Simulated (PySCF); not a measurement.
# SiH₄O₃: core binding energies at several levels of theory

Aim: compute the core binding energies of SiH₄O₃ (`O[SiH](O)O`) at several levels, and see how far they spread and what each costs.

Programs: PySCF 2.14.0, with density-fitted response routines of our own. Each step states its level of theory. These are calculated values for one molecule in the gas phase, unless marked as measured. Atoms count from 0, in the outputs and in this text.

## 1. The molecule as given

8 atoms, charge 0, multiplicity 1; geometry from: GFN2-xTB. The atoms were then displaced at random by about 0.01 Å, so the start is not that level's minimum.

Bonds of the start (Å): O0–Si1 1.62, Si1–O2 1.63, Si1–O3 1.61, O0–H4 0.93, Si1–H5 1.46, O2–H6 0.95, O3–H7 0.96.

## 2. Relaxing the molecule at PBE0-D3(BJ)/def2-SVP

The job: settings as JSON, then the geometry in Å.

```
{"job": {"xc": "PBE0", "basis": "def2-SVP", "d3": "d3bj", "grid": 1, "shake": 0.01, "kind": "geom"}, "charge": 0, "multiplicity": 1}
O      0.493240    -0.047260    -1.477110
Si     0.207290     0.075990     0.115170
O     -1.023710     1.120650     0.367870
O     -0.193130    -1.379180     0.664570
H      0.899750    -0.801820    -1.842200
H      1.414710     0.538160     0.795150
H     -1.043880     1.909600    -0.153760
H     -0.699150    -1.435280     1.477840
```

Run with:

```
OMP_NUM_THREADS=1 python probes_run.py task.json out
```

The driver reads the jobs from task.json and runs them one after another.

What it wrote:

```text
step   0  E = -517.07202227  max force = 0.027096
step   1  E = -517.07536437  max force = 0.005162
step   2  E = -517.07548210  max force = 0.001389
step   3  E = -517.07550501  max force = 0.001319
step   4  E = -517.07551696  max force = 0.001254
step   5  E = -517.07552402  max force = 0.000833
step   6  E = -517.07553400  max force = 0.001262
step   7  E = -517.07557759  max force = 0.002856
step   8  E = -517.07564192  max force = 0.001450
step   9  E = -517.07575265  max force = 0.002536
step  10  E = -517.07584318  max force = 0.003153
step  11  E = -517.07628183  max force = 0.006382
step  12  E = -517.07641098  max force = 0.009019
step  13  E = -517.07716082  max force = 0.005605
step  14  E = -517.07793186  max force = 0.003084
step  15  E = -517.07800747  max force = 0.001025
step  16  E = -517.07804275  max force = 0.000658
step  17  E = -517.07807690  max force = 0.001153
step  18  E = -517.07812705  max force = 0.001440
step  19  E = -517.07818778  max force = 0.000959
step  20  E = -517.07822681  max force = 0.000656
step  21  E = -517.07823304  max force = 0.000434
optimisation converged
```

Wall time 35 s (1 thread of Arm Neoverse V2, shared host); peak memory 0.35 GiB.

Step by step:

```csv
step,energy from step 0 (eV),largest force component (eV/Å)
0,0.0000,1.3933
1,-0.0909,0.2654
2,-0.0941,0.0714
3,-0.0948,0.0678
4,-0.0951,0.0645
5,-0.0953,0.0428
6,-0.0956,0.0649
7,-0.0967,0.1469
8,-0.0985,0.0746
9,-0.1015,0.1304
10,-0.1040,0.1621
11,-0.1159,0.3282
12,-0.1194,0.4638
13,-0.1398,0.2882
14,-0.1608,0.1586
15,-0.1629,0.0527
16,-0.1638,0.0338
17,-0.1648,0.0593
18,-0.1661,0.0740
19,-0.1678,0.0493
20,-0.1688,0.0337
21,-0.1690,0.0223
```

Distances of close pairs at the start and the end, largest changes first:

```csv
bond,before (Å),after (Å),change (Å)
Si1–O3,1.606,1.651,+0.045
O0–H4,0.932,0.963,+0.031
O0–Si1,1.622,1.649,+0.027
Si1–O2,1.634,1.660,+0.026
Si1–H5,1.461,1.480,+0.020
O2–H6,0.946,0.961,+0.015
O3–H7,0.959,0.962,+0.002
```

The next job starts from the end point, and lists it.

```csv
at the end point,value
point group (found at 0.08 Å tolerance),C1
"rotational constants (GHz, main isotopes)","7.166, 6.423, 3.931"
dipole moment (D),1.73
```

## 3. X-ray photoelectron lines: SCAN, X2C

The job: settings as JSON, then the geometry in Å.

```
{"job": {"kind": "xps"}, "charge": 0, "multiplicity": 1}
O      0.865727    -0.495489    -1.363464
Si     0.202626    -0.044230     0.077841
O     -1.147162     0.912014    -0.063358
O     -0.335770    -1.389970     0.869211
H      0.391362    -1.180493    -1.845477
H      1.290380     0.675428     0.778190
H     -1.016184     1.805803    -0.392016
H     -1.176932    -1.283582     1.323274
```

Level: delta-SCF UKS SCAN, pcX-2 on the ionised atom, pcseg-1 elsewhere, spin-free X2C.

What it wrote:

```text
ground state, core basis on atom 0 (O), 111 functions
  cycle   1  E = -518.07161979  |g| = 1.18e+00
  cycle   2  E = -517.56214199  |g| = 2.02e+00
  cycle   3  E = -518.31522922  |g| = 1.22e-01
  cycle   4  E = -518.31665490  |g| = 9.05e-02
  cycle   5  E = -518.31804829  |g| = 1.71e-02
  cycle   6  E = -518.31810385  |g| = 3.69e-03
  cycle   7  E = -518.31810358  |g| = 1.07e-03
  cycle   8  E = -518.31810568  |g| = 4.25e-04
  E(ground) = -518.35751734 Eh
hole in O 1s of atom 0
  cycle   1  E = -497.71098893  |g| = 2.22e+00
  cycle   2  E = -497.35050188  |g| = 2.14e+00
  cycle   3  E = -498.45393808  |g| = 4.42e-01
  cycle   4  E = -498.47029259  |g| = 3.43e-01
  cycle   5  E = -498.51389120  |g| = 4.25e-02
  cycle   6  E = -498.51445067  |g| = 1.77e-02
  cycle   7  E = -498.51455283  |g| = 7.03e-03
  cycle   8  E = -498.51457241  |g| = 1.08e-03
  cycle   9  E = -498.51457325  |g| = 3.00e-04
  E(ion) = -498.55491305 Eh   <S^2> = 0.7614   hole on atom = 1.000   binding energy = 538.856 eV
ground state, core basis on atom 1 (Si), 122 functions
  cycle   1  E = -518.40250419  |g| = 2.99e-01
  cycle   2  E = -518.40113119  |g| = 1.28e-01
  cycle   3  E = -518.40034020  |g| = 1.38e-01
  cycle   4  E = -518.40377315  |g| = 2.07e-02
  cycle   5  E = -518.40384469  |g| = 4.01e-03
  cycle   6  E = -518.40384748  |g| = 7.57e-04
  cycle   7  E = -518.40384661  |g| = 1.18e-04
  E(ground) = -518.40408465 Eh
hole in Si 1s of atom 1
  cycle   1  E = -449.43677936  |g| = 4.35e+00
  cycle   2  E = -449.59833450  |g| = 2.15e+00
  cycle   3  E = -450.04139584  |g| = 9.88e-01
  cycle   4  E = -450.42004983  |g| = 3.50e-01
  cycle   5  E = -450.45971952  |g| = 8.30e-02
  cycle   6  E = -450.46265644  |g| = 1.57e-02
  cycle   7  E = -450.46265578  |g| = 1.50e-02
  cycle   8  E = -450.46273962  |g| = 3.28e-03
  cycle   9  E = -450.46274286  |g| = 3.73e-04
  E(ion) = -450.47020567 Eh   <S^2> = 0.7519   hole on atom = 1.000   binding energy = 1848.575 eV
hole in Si 2p of atom 1
  cycle   1  E = -514.10445068  |g| = 1.24e+00
  cycle   2  E = -513.99855922  |g| = 1.14e+00
  cycle   3  E = -514.33344591  |g| = 4.24e-01
  cycle   4  E = -514.40125265  |g| = 1.03e-01
  cycle   5  E = -514.40458659  |g| = 2.87e-02
  cycle   6  E = -514.40494710  |g| = 5.67e-03
  cycle   7  E = -514.40493589  |g| = 7.42e-03
  cycle   8  E = -514.40495712  |g| = 4.32e-04
  cycle   9  E = -514.40495783  |g| = 1.74e-04
  E(ion) = -514.41544327 Eh   <S^2> = 0.7516   hole on atom = 1.003   binding energy = 108.536 eV
  2p3/2 = 108.361 eV   2p1/2 = 108.987 eV
```

Wall time 8.1 s (1 thread of Arm Neoverse V2, shared host); peak memory 0.37 GiB.

The holes in one table. −ε is the ground-state orbital energy:

```csv
hole,stands for,environment,ΔSCF (eV; 2p as the shell's mean),−ε (eV),⟨S²⟩
O1s on O0,"O0, O2, O3","oxygen bonded to Si, H",538.86,516.7,0.761
Si1s on Si1,Si1,"silicon bonded to 3 O, H",1848.58,1794.5,0.752
Si2p on Si1,Si1,"silicon bonded to 3 O, H",108.57,97.1,0.752
```

Each hole run stands for the others of its class of like atoms.

With the spin-orbit splitting: Si1 2p3/2 108.36, 2p1/2 108.99 eV. The table gives each 2p level as the mean over the whole 2p shell (two parts 2p3/2, one part 2p1/2), which differs a little from the single hole in the log.

## 4. Core holes by ΔSCF: B3LYP, X2C

Settings changed since step 3:

```diff
@@ -1,2 +1,2 @@
-{"job": {"kind": "xps"}, "charge": 0, "multiplicity": 1}
+{"job": {"kind": "xps", "xc": "B3LYP"}, "charge": 0, "multiplicity": 1}
 O      0.865727    -0.495489    -1.363464
```

Method: delta-SCF UKS B3LYP, pcX-2 on the ionised atom, pcseg-1 elsewhere, spin-free X2C.

What it wrote:

```text
ground state, core basis on atom 0 (O), 111 functions
  cycle   1  E = -518.18294310  |g| = 1.18e+00
  cycle   2  E = -517.79342394  |g| = 1.87e+00
  cycle   3  E = -518.42779191  |g| = 7.61e-02
  cycle   4  E = -518.42837020  |g| = 5.87e-02
  cycle   5  E = -518.42893587  |g| = 1.08e-02
  cycle   6  E = -518.42895772  |g| = 1.19e-03
  cycle   7  E = -518.42895751  |g| = 3.16e-04
  E(ground) = -518.42909192 Eh
hole in O 1s of atom 0
  cycle   1  E = -497.83629920  |g| = 2.23e+00
  cycle   2  E = -497.59885854  |g| = 2.08e+00
  cycle   3  E = -498.60253865  |g| = 3.25e-01
  cycle   4  E = -498.61561227  |g| = 2.18e-01
  cycle   5  E = -498.63292904  |g| = 2.31e-02
  cycle   6  E = -498.63309968  |g| = 7.57e-03
  cycle   7  E = -498.63311868  |g| = 3.11e-03
  cycle   8  E = -498.63312232  |g| = 4.84e-04
  E(ion) = -498.63326545 Eh   <S^2> = 0.7565   hole on atom = 1.000   binding energy = 538.672 eV
ground state, core basis on atom 1 (Si), 122 functions
  cycle   1  E = -518.48685418  |g| = 1.77e-01
  cycle   2  E = -518.48681046  |g| = 7.79e-02
  cycle   3  E = -518.48712016  |g| = 5.72e-02
  cycle   4  E = -518.48766760  |g| = 1.45e-02
  cycle   5  E = -518.48770065  |g| = 1.71e-03
  cycle   6  E = -518.48770394  |g| = 4.67e-04
  E(ground) = -518.48776190 Eh
hole in Si 1s of atom 1
  cycle   1  E = -449.55692560  |g| = 4.39e+00
  cycle   2  E = -449.88227096  |g| = 2.03e+00
  cycle   3  E = -450.32764392  |g| = 8.23e-01
  cycle   4  E = -450.56371772  |g| = 3.20e-01
  cycle   5  E = -450.59905847  |g| = 6.22e-02
  cycle   6  E = -450.60079050  |g| = 6.82e-03
  cycle   7  E = -450.60079125  |g| = 6.38e-03
  cycle   8  E = -450.60080612  |g| = 4.11e-04
  E(ion) = -450.60086142 Eh   <S^2> = 0.7515   hole on atom = 1.000   binding energy = 1847.297 eV
hole in Si 2p of atom 1
  cycle   1  E = -514.19392748  |g| = 1.23e+00
  cycle   2  E = -514.18351398  |g| = 1.03e+00
  cycle   3  E = -514.45464937  |g| = 3.35e-01
  cycle   4  E = -514.49535539  |g| = 8.12e-02
  cycle   5  E = -514.49752324  |g| = 2.01e-02
  cycle   6  E = -514.49770927  |g| = 2.54e-03
  cycle   7  E = -514.49770905  |g| = 1.74e-03
  cycle   8  E = -514.49771034  |g| = 2.29e-04
  E(ion) = -514.49775917 Eh   <S^2> = 0.7518   hole on atom = 1.003   binding energy = 108.574 eV
  2p3/2 = 108.399 eV   2p1/2 = 109.021 eV
```

Run time: 8.1 s. Hardware: 1 thread of Arm Neoverse V2, shared host; peak memory 0.44 GiB.

Binding energies by hole, beside the orbital energy of the ground state; the difference holds orbital relaxation and, for a density functional, its self-interaction error:

```csv
hole,stands for,environment,ΔSCF (eV; 2p as the shell's mean),−ε (eV),⟨S²⟩
O1s on O0,"O0, O2, O3","oxygen bonded to Si, H",538.67,521.0,0.757
Si1s on Si1,Si1,"silicon bonded to 3 O, H",1847.30,1804.1,0.751
Si2p on Si1,Si1,"silicon bonded to 3 O, H",108.61,99.8,0.752
```

Each hole run stands for the others of its class of like atoms.

With the spin-orbit splitting: Si1 2p3/2 108.40, 2p1/2 109.02 eV. The table gives each 2p level as the mean over the whole 2p shell (two parts 2p3/2, one part 2p1/2), which differs a little from the single hole in the log.

## 5. Core holes by ΔSCF: PBE0, X2C

Settings changed since step 4:

```diff
@@ -1,2 +1,2 @@
-{"job": {"kind": "xps", "xc": "B3LYP"}, "charge": 0, "multiplicity": 1}
+{"job": {"kind": "xps", "xc": "PBE0"}, "charge": 0, "multiplicity": 1}
 O      0.865727    -0.495489    -1.363464
```

With the program's defaults for keys left out, this is: delta-SCF UKS PBE0, pcX-2 on the ionised atom, pcseg-1 elsewhere, spin-free X2C.

What it wrote:

```text
ground state, core basis on atom 0 (O), 111 functions
  cycle   1  E = -517.83351737  |g| = 1.07e+00
  cycle   2  E = -517.60309440  |g| = 1.55e+00
  cycle   3  E = -518.03720436  |g| = 6.03e-02
  cycle   4  E = -518.03764892  |g| = 3.87e-02
  cycle   5  E = -518.03789137  |g| = 9.51e-03
  cycle   6  E = -518.03790765  |g| = 9.47e-04
  cycle   7  E = -518.03790747  |g| = 2.38e-04
  E(ground) = -518.03813541 Eh
hole in O 1s of atom 0
  cycle   1  E = -497.46122931  |g| = 2.23e+00
  cycle   2  E = -497.34260301  |g| = 1.97e+00
  cycle   3  E = -498.23693843  |g| = 2.91e-01
  cycle   4  E = -498.25003115  |g| = 1.74e-01
  cycle   5  E = -498.26116687  |g| = 1.96e-02
  cycle   6  E = -498.26129383  |g| = 5.88e-03
  cycle   7  E = -498.26130531  |g| = 2.94e-03
  cycle   8  E = -498.26130923  |g| = 5.24e-04
  cycle   9  E = -498.26130892  |g| = 1.56e-04
  E(ion) = -498.26155971 Eh   <S^2> = 0.7577   hole on atom = 1.000   binding energy = 538.148 eV
ground state, core basis on atom 1 (Si), 122 functions
  cycle   1  E = -518.09547494  |g| = 2.19e-01
  cycle   2  E = -518.09526525  |g| = 8.12e-02
  cycle   3  E = -518.09534173  |g| = 7.47e-02
  cycle   4  E = -518.09632518  |g| = 1.09e-02
  cycle   5  E = -518.09634362  |g| = 1.57e-03
  cycle   6  E = -518.09634544  |g| = 2.87e-04
  E(ground) = -518.09645565 Eh
hole in Si 1s of atom 1
  cycle   1  E = -449.19785822  |g| = 4.38e+00
  cycle   2  E = -449.63423819  |g| = 1.89e+00
  cycle   3  E = -450.02980034  |g| = 7.27e-01
  cycle   4  E = -450.21533362  |g| = 2.72e-01
  cycle   5  E = -450.24118409  |g| = 4.91e-02
  cycle   6  E = -450.24224622  |g| = 5.21e-03
  cycle   7  E = -450.24224766  |g| = 4.48e-03
  cycle   8  E = -450.24225537  |g| = 3.62e-04
  E(ion) = -450.24235878 Eh   <S^2> = 0.7516   hole on atom = 1.000   binding energy = 1846.404 eV
hole in Si 2p of atom 1
  cycle   1  E = -513.81676493  |g| = 1.23e+00
  cycle   2  E = -513.85388802  |g| = 9.53e-01
  cycle   3  E = -514.08521371  |g| = 3.01e-01
  cycle   4  E = -514.11836229  |g| = 6.91e-02
  cycle   5  E = -514.11994049  |g| = 1.72e-02
  cycle   6  E = -514.12007559  |g| = 1.99e-03
  cycle   7  E = -514.12007579  |g| = 1.65e-03
  cycle   8  E = -514.12007690  |g| = 2.46e-04
  E(ion) = -514.12017051 Eh   <S^2> = 0.7522   hole on atom = 1.003   binding energy = 108.200 eV
  2p3/2 = 108.027 eV   2p1/2 = 108.646 eV
```

Run time: 8 s. Hardware: 1 thread of Arm Neoverse V2, shared host; peak memory 0.43 GiB.

The holes in one table. −ε is the ground-state orbital energy:

```csv
hole,stands for,environment,ΔSCF (eV; 2p as the shell's mean),−ε (eV),⟨S²⟩
O1s on O0,"O0, O2, O3","oxygen bonded to Si, H",538.15,523.1,0.758
Si1s on Si1,Si1,"silicon bonded to 3 O, H",1846.40,1807.8,0.752
Si2p on Si1,Si1,"silicon bonded to 3 O, H",108.23,100.5,0.752
```

Each hole run stands for the others of its class of like atoms.

With the spin-orbit splitting: Si1 2p3/2 108.03, 2p1/2 108.65 eV. The table gives each 2p level as the mean over the whole 2p shell (two parts 2p3/2, one part 2p1/2), which differs a little from the single hole in the log.

## 6. X-ray photoelectron lines: PBE, X2C

Settings changed since step 5:

```diff
@@ -1,2 +1,2 @@
-{"job": {"kind": "xps", "xc": "PBE0"}, "charge": 0, "multiplicity": 1}
+{"job": {"kind": "xps", "xc": "PBE"}, "charge": 0, "multiplicity": 1}
 O      0.865727    -0.495489    -1.363464
```

With the program's defaults for keys left out, this is: delta-SCF UKS PBE, pcX-2 on the ionised atom, pcseg-1 elsewhere, spin-free X2C.

What it wrote:

```text
ground state, core basis on atom 0 (O), 111 functions
  cycle   1  E = -517.72412721  |g| = 1.28e+00
  cycle   2  E = -516.79857518  |g| = 2.51e+00
  cycle   3  E = -518.01071137  |g| = 1.40e-01
  cycle   4  E = -518.01210276  |g| = 1.33e-01
  cycle   5  E = -518.01512185  |g| = 2.51e-02
  cycle   6  E = -518.01526740  |g| = 3.56e-03
  cycle   7  E = -518.01527057  |g| = 9.69e-04
  cycle   8  E = -518.01527052  |g| = 3.71e-04
  E(ground) = -518.01552275 Eh
hole in O 1s of atom 0
  cycle   1  E = -497.44811131  |g| = 2.24e+00
  cycle   2  E = -496.61895965  |g| = 2.46e+00
  cycle   3  E = -498.11639059  |g| = 6.14e-01
  cycle   4  E = -498.14065551  |g| = 5.40e-01
  cycle   5  E = -498.24904692  |g| = 6.91e-02
  cycle   6  E = -498.25066722  |g| = 1.82e-02
  cycle   7  E = -498.25076213  |g| = 9.23e-03
  cycle   8  E = -498.25079447  |g| = 1.34e-03
  cycle   9  E = -498.25079526  |g| = 2.80e-04
  E(ion) = -498.25107607 Eh   <S^2> = 0.7562   hole on atom = 1.000   binding energy = 537.818 eV
ground state, core basis on atom 1 (Si), 122 functions
  cycle   1  E = -518.07232623  |g| = 2.77e-01
  cycle   2  E = -518.07143712  |g| = 1.09e-01
  cycle   3  E = -518.07026399  |g| = 1.30e-01
  cycle   4  E = -518.07325203  |g| = 2.82e-02
  cycle   5  E = -518.07339213  |g| = 4.59e-03
  cycle   6  E = -518.07339594  |g| = 1.27e-03
  cycle   7  E = -518.07339634  |g| = 1.13e-04
  E(ground) = -518.07354279 Eh
hole in Si 1s of atom 1
  cycle   1  E = -449.21238922  |g| = 4.42e+00
  cycle   2  E = -449.08719946  |g| = 2.43e+00
  cycle   3  E = -449.62569648  |g| = 1.22e+00
  cycle   4  E = -450.18640479  |g| = 4.74e-01
  cycle   5  E = -450.25977763  |g| = 1.30e-01
  cycle   6  E = -450.26777224  |g| = 1.96e-02
  cycle   7  E = -450.26771101  |g| = 2.26e-02
  cycle   8  E = -450.26790764  |g| = 1.50e-03
  cycle   9  E = -450.26790911  |g| = 5.55e-04
  cycle  10  E = -450.26790904  |g| = 4.22e-04
  E(ion) = -450.26804765 Eh   <S^2> = 0.7512   hole on atom = 1.000   binding energy = 1845.082 eV
hole in Si 2p of atom 1
  cycle   1  E = -513.80694122  |g| = 1.24e+00
  cycle   2  E = -513.55813094  |g| = 1.32e+00
  cycle   3  E = -514.01164546  |g| = 5.09e-01
  cycle   4  E = -514.10872766  |g| = 1.29e-01
  cycle   5  E = -514.11417631  |g| = 3.68e-02
  cycle   6  E = -514.11480246  |g| = 8.46e-03
  cycle   7  E = -514.11482587  |g| = 3.42e-03
  cycle   8  E = -514.11483070  |g| = 3.83e-04
  E(ion) = -514.11495673 Eh   <S^2> = 0.7514   hole on atom = 1.002   binding energy = 107.719 eV
  2p3/2 = 107.548 eV   2p1/2 = 108.174 eV
```

It took 5 s on 1 thread of Arm Neoverse V2, shared host; peak memory 0.43 GiB.

Binding energies by hole, beside the orbital energy of the ground state; the difference holds orbital relaxation and, for a density functional, its self-interaction error:

```csv
hole,stands for,environment,ΔSCF (eV; 2p as the shell's mean),−ε (eV),⟨S²⟩
O1s on O0,"O0, O2, O3","oxygen bonded to Si, H",537.82,510.7,0.756
Si1s on Si1,Si1,"silicon bonded to 3 O, H",1845.08,1784.5,0.751
Si2p on Si1,Si1,"silicon bonded to 3 O, H",107.76,94.9,0.751
```

Each hole run stands for the others of its class of like atoms.

With the spin-orbit splitting: Si1 2p3/2 107.55, 2p1/2 108.17 eV. The table gives each 2p level as the mean over the whole 2p shell (two parts 2p3/2, one part 2p1/2), which differs a little from the single hole in the log.

## 7. X-ray photoelectron lines: HF, X2C

Settings changed since step 6:

```diff
@@ -1,2 +1,2 @@
-{"job": {"kind": "xps", "xc": "PBE"}, "charge": 0, "multiplicity": 1}
+{"job": {"kind": "xps", "xc": "HF"}, "charge": 0, "multiplicity": 1}
 O      0.865727    -0.495489    -1.363464
```

With the program's defaults for keys left out, this is: delta-SCF UKS HF, pcX-2 on the ionised atom, pcseg-1 elsewhere, spin-free X2C.

What it wrote:

```text
ground state, core basis on atom 0 (O), 111 functions
  cycle   1  E = -516.55917258  |g| = 7.40e-01
  cycle   2  E = -516.63877085  |g| = 4.15e-01
  cycle   3  E = -516.66818265  |g| = 5.07e-02
  cycle   4  E = -516.66889560  |g| = 8.31e-03
  cycle   5  E = -516.66892464  |g| = 1.84e-03
  cycle   6  E = -516.66892574  |g| = 9.17e-04
  cycle   7  E = -516.66892594  |g| = 1.93e-04
  E(ground) = -516.66892594 Eh
hole in O 1s of atom 0
  cycle   1  E = -496.09246294  |g| = 2.20e+00
  cycle   2  E = -496.62411128  |g| = 1.12e+00
  cycle   3  E = -496.88224455  |g| = 9.74e-02
  cycle   4  E = -496.88484606  |g| = 2.25e-02
  cycle   5  E = -496.88516001  |g| = 1.33e-02
  cycle   6  E = -496.88531275  |g| = 4.83e-03
  cycle   7  E = -496.88534006  |g| = 1.29e-03
  cycle   8  E = -496.88534213  |g| = 4.68e-04
  E(ion) = -496.88534213 Eh   <S^2> = 0.7675   hole on atom = 1.000   binding energy = 538.339 eV
ground state, core basis on atom 1 (Si), 122 functions
  cycle   1  E = -516.72912474  |g| = 8.93e-02
  cycle   2  E = -516.72977977  |g| = 2.67e-02
  cycle   3  E = -516.72988060  |g| = 1.10e-02
  cycle   4  E = -516.72990346  |g| = 1.29e-03
  cycle   5  E = -516.72990406  |g| = 4.30e-04
  E(ground) = -516.72990406 Eh
hole in Si 1s of atom 1
  cycle   1  E = -447.73684698  |g| = 4.32e+00
  cycle   2  E = -448.64583947  |g| = 9.96e-01
  cycle   3  E = -448.74221502  |g| = 1.40e-01
  cycle   4  E = -448.74788339  |g| = 5.45e-02
  cycle   5  E = -448.74901242  |g| = 7.76e-03
  cycle   6  E = -448.74906891  |g| = 3.06e-03
  cycle   7  E = -448.74908288  |g| = 1.25e-03
  cycle   8  E = -448.74908594  |g| = 4.88e-04
  E(ion) = -448.74908594 Eh   <S^2> = 0.7534   hole on atom = 1.000   binding energy = 1849.852 eV
hole in Si 2p of atom 1
  cycle   1  E = -512.45720306  |g| = 1.21e+00
  cycle   2  E = -512.71351598  |g| = 4.10e-01
  cycle   3  E = -512.74648212  |g| = 6.56e-02
  cycle   4  E = -512.74799980  |g| = 2.46e-02
  cycle   5  E = -512.74832313  |g| = 6.92e-03
  cycle   6  E = -512.74838762  |g| = 3.27e-03
  cycle   7  E = -512.74840877  |g| = 1.31e-03
  cycle   8  E = -512.74841277  |g| = 4.37e-04
  E(ion) = -512.74841277 Eh   <S^2> = 0.7575   hole on atom = 1.002   binding energy = 108.342 eV
  2p3/2 = 108.160 eV   2p1/2 = 108.756 eV
```

Run time: 4.2 s. Hardware: 1 thread of Arm Neoverse V2, shared host; peak memory 0.43 GiB.

The holes in one table. −ε is the ground-state orbital energy:

```csv
hole,stands for,environment,ΔSCF (eV; 2p as the shell's mean),−ε (eV),⟨S²⟩
O1s on O0,"O0, O2, O3","oxygen bonded to Si, H",538.34,559.9,0.768
Si1s on Si1,Si1,"silicon bonded to 3 O, H",1849.85,1877.4,0.753
Si2p on Si1,Si1,"silicon bonded to 3 O, H",108.36,116.3,0.757
```

Each hole run stands for the others of its class of like atoms.

With the spin-orbit splitting: Si1 2p3/2 108.16, 2p1/2 108.76 eV. The table gives each 2p level as the mean over the whole 2p shell (two parts 2p3/2, one part 2p1/2), which differs a little from the single hole in the log.

(Part 1 of 2 ends here.)
